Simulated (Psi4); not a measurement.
# CH5GaO2 (SMILES [CH3][Ga]([OH])[OH]): B2PLYP/pcseg-1 (density fitting with def2-universal-jkfit, density fitting for correlation, sweep point 2)

What is the vertical ionisation energy of CH5GaO2 at B2PLYP/pcseg-1 (density fitting with def2-universal-jkfit, density fitting for correlation, sweep point 2)? 

Program for the calculation: Psi4 1.11.

**1. Starting point**

CH5GaO2: 9 atoms, total charge 0, spin state singlet. As SMILES, `[CH3][Ga]([OH])[OH]`. The coordinates come from a PBE0-D4/def2-TZVP relaxation. This is one conformer, not always the lowest.

Bond lengths: C1–Ga2 1.941 Å, Ga2–O3 1.791 Å, Ga2–O4 1.791 Å, C1–H5 1.090 Å, C1–H6 1.091 Å, C1–H7 1.091 Å, O3–H8 0.959 Å, O4–H9 0.959 Å. Some angles: C1–Ga2–O3 121.3°, C1–Ga2–O4 121.2°, O3–Ga2–O4 117.5°, Ga2–C1–H5 110.5°, Ga2–C1–H6 109.9°, Ga2–C1–H7 110.2°, Ga2–O3–H8 115.4°, Ga2–O4–H9 115.3°, H5–C1–H6 108.9°, H5–C1–H7 109.4°.

**2. A single-point energy at B2PLYP/pcseg-1 (density fitting with def2-universal-jkfit, density fitting for correlation, sweep point 2)**

Contents of calc.in:

```
memory 1600 MB

molecule {
  0 1
  C      0.139500     0.740600    -1.385600
  Ga    -0.022300    -0.180400     0.314900
  O      0.237900    -1.947500     0.443200
  O     -0.435700     0.706800     1.814800
  H      0.259800     0.024500    -2.197900
  H      1.005300     1.404900    -1.368100
  H     -0.746600     1.349900    -1.568800
  H      0.141200    -2.314500     1.323600
  H     -0.490700     0.169600     2.607000
  symmetry c1
}

set basis pcseg-1
set reference rks
set puream true
set scf_type df
set dft_radial_points 99
set dft_spherical_points 590
set num_frozen_docc 12
set df_basis_scf def2-universal-jkfit

energy("b2plyp")
print_variables()
```

Launch:

```bash
$ psi4 -i calc.in -o calc.out -n 1
```

calc.out:

```text
[...]
  Running in c1 symmetry.
[...]
  Nuclear repulsion =  287.743780181499119
[...]
  Multiplicity = 1
[...]
  Nalpha       = 29
  Nbeta        = 29
[...]
    Number of basis functions: 94
[...]
   @DF-RKS iter   1: -2114.82219013860458   -4.08712e+00   1.17315e-02 ADIIS/DIIS
[...]
   @DF-RKS iter   8: -2115.41901635312615   -1.85843e-07   7.48719e-07 DIIS
[...]
    Orbital Energies [Eh]
    ---------------------
    Doubly Occupied:
       1A   -375.072892     2A    -46.788524     3A    -41.395332
       4A    -41.391356     5A    -41.390845     6A    -19.700461
       7A    -19.700239     8A    -10.608117     9A     -5.868490
      10A     -4.097856    11A     -4.091173    12A     -4.089699
      13A     -1.121950    14A     -1.117907    15A     -1.008070
      16A     -1.007773    17A     -1.005925    18A     -1.000516
      19A     -0.987873    20A     -0.795267    21A     -0.572018
      22A     -0.548962    23A     -0.473784    24A     -0.471035
      25A     -0.452588    26A     -0.395699    27A     -0.379125
      28A     -0.374977    29A     -0.373063
[...]
  @DF-RKS Final Energy: -2115.41901635312615
   => Energetics <=
    Nuclear Repulsion Energy =            287.7437801814991190
    One-Electron Energy =               -3520.1032692969693016
    Two-Electron Energy =                1164.4280278876126431
    DFT Exchange-Correlation Energy =     -47.4875551252684147
    Empirical Dispersion Energy =           0.0000000000000000
    VV10 Nonlocal Energy =                  0.0000000000000000
    Total Energy =                      -2115.4190163531261533
[...]
 Multipole Moments:
 ------------------------------------------------------------------------------------
     Multipole            Electronic (a.u.)      Nuclear  (a.u.)        Total (a.u.)
 ------------------------------------------------------------------------------------
 L = 1.  Multiply by 2.5417464519 to convert [e a0] to [Debye]
 Dipole X            :         -0.2760047            0.2586837           -0.0173209
 Dipole Y            :         -1.5357447            1.4130302           -0.1227145
 Dipole Z            :          2.7972731           -2.5527135            0.2445596
 Magnitude           :                                                    0.2741683
[...]
```

Wall time 11 s (1 thread of AMD EPYC 9B14 (Zen 4), shared host); peak memory 1.3 GiB.

**3. The doublet cation**

calc.in, as its differences from that of step 2:

```diff
@@ -2,4 +2,4 @@
 
-molecule {
-  0 1
+molecule system {
+  1 2
   C      0.139500     0.740600    -1.385600
@@ -17,3 +17,3 @@
 set basis pcseg-1
-set reference rks
+set reference uks
 set puream true
@@ -23,5 +23,5 @@
 set num_frozen_docc 12
+set maxiter 100
 set df_basis_scf def2-universal-jkfit
 
-energy("b2plyp")
-print_variables()
+e, wfn = energy('b2plyp', return_wfn=True)
```

Launch:

```bash
$ psi4 -n 1 calc.in calc.out
```

calc.out:

```text
[...]
  Running in c1 symmetry.
[...]
  Nuclear repulsion =  287.743780181499119
[...]
  Multiplicity = 2
[...]
  Nalpha       = 29
  Nbeta        = 28
[...]
    Number of basis functions: 94
[...]
   @DF-UKS iter   1: -2114.47872436993521   -3.74366e+00   1.11801e-02 DIIS/ADIIS
[...]
   @DF-UKS iter  19: -2115.01642836450355   -3.40838e-08   8.65572e-07 DIIS
[...]
   @S^2 Observed:                8.001537049E-01
[...]
    Orbital Energies [Eh]
    ---------------------
    Alpha Occupied:
       1A   -375.319318     2A    -47.035668     3A    -41.641940
       4A    -41.638864     5A    -41.637474     6A    -20.043634
       7A    -20.041913     8A    -10.787958     9A     -6.115631
      10A     -4.343083    11A     -4.339891    12A     -4.335814
      13A     -1.454633    14A     -1.449136    15A     -1.255026
      16A     -1.253571    17A     -1.252161    18A     -1.250708
      19A     -1.244709    20A     -0.971277    21A     -0.867176
      22A     -0.855531    23A     -0.760018    24A     -0.753482
      25A     -0.739486    26A     -0.698114    27A     -0.642008
      28A     -0.641111    29A     -0.574060
    Alpha Virtual:
[...]
  @DF-UKS Final Energy: -2115.01642836450355
   => Energetics <=
    Nuclear Repulsion Energy =            287.7437801814991190
    One-Electron Energy =               -3505.2676395996086285
    Two-Electron Energy =                1149.8144025268716177
    DFT Exchange-Correlation Energy =     -47.3069714732654774
    Empirical Dispersion Energy =           0.0000000000000000
    VV10 Nonlocal Energy =                  0.0000000000000000
    Total Energy =                      -2115.0164283645035539
  UHF NO Occupations:
  HONO-2 :   27  A 1.9994774
  HONO-1 :   28  A 1.9761741
[...]
 Multipole Moments:
 ------------------------------------------------------------------------------------
     Multipole            Electronic (a.u.)      Nuclear  (a.u.)        Total (a.u.)
 ------------------------------------------------------------------------------------
 L = 1.  Multiply by 2.5417464519 to convert [e a0] to [Debye]
 Dipole X            :         -0.3617636            0.2586837           -0.1030798
 Dipole Y            :         -2.0599218            1.4130302           -0.6468916
 Dipole Z            :          3.7540647           -2.5527135            1.2013512
 Magnitude           :                                                    1.3683344
[...]
```

Run time: 31 s. Hardware: 1 thread of AMD EPYC 9B14 (Zen 4), shared host; peak memory 1.3 GiB.

**4. Results**

Level: B2PLYP/pcseg-1 (density fitting with def2-universal-jkfit, density fitting for correlation, sweep point 2), 12 core orbitals frozen.

| quantity | value |
| --- | --- |
| singlet CH5GaO2: total energy | -2115.62181 Eh |
| singlet CH5GaO2: HOMO energy (SCF part's orbitals) | -10.15 eV |
| singlet CH5GaO2: LUMO energy (SCF part's orbitals) | 0.92 eV |
| singlet CH5GaO2: HOMO–LUMO gap (SCF part's orbitals) | 11.07 eV |
| doublet cation: total energy | -2115.21880 Eh |
| doublet cation: HOMO energy (SCF part's orbitals) (highest over α and β) | -15.20 eV |
| doublet cation: LUMO energy (SCF part's orbitals) (lowest over α and β) | -11.82 eV |
| doublet cation: ⟨S²⟩ | 0.800 |
| vertical ionisation energy (to the doublet cation) | 10.967 eV |

What this shows: Removing an electron at fixed nuclei costs 10.97 eV (253 kcal/mol). The negative HOMO energy of the first species, 10.15 eV, lies 0.81 eV below that difference.
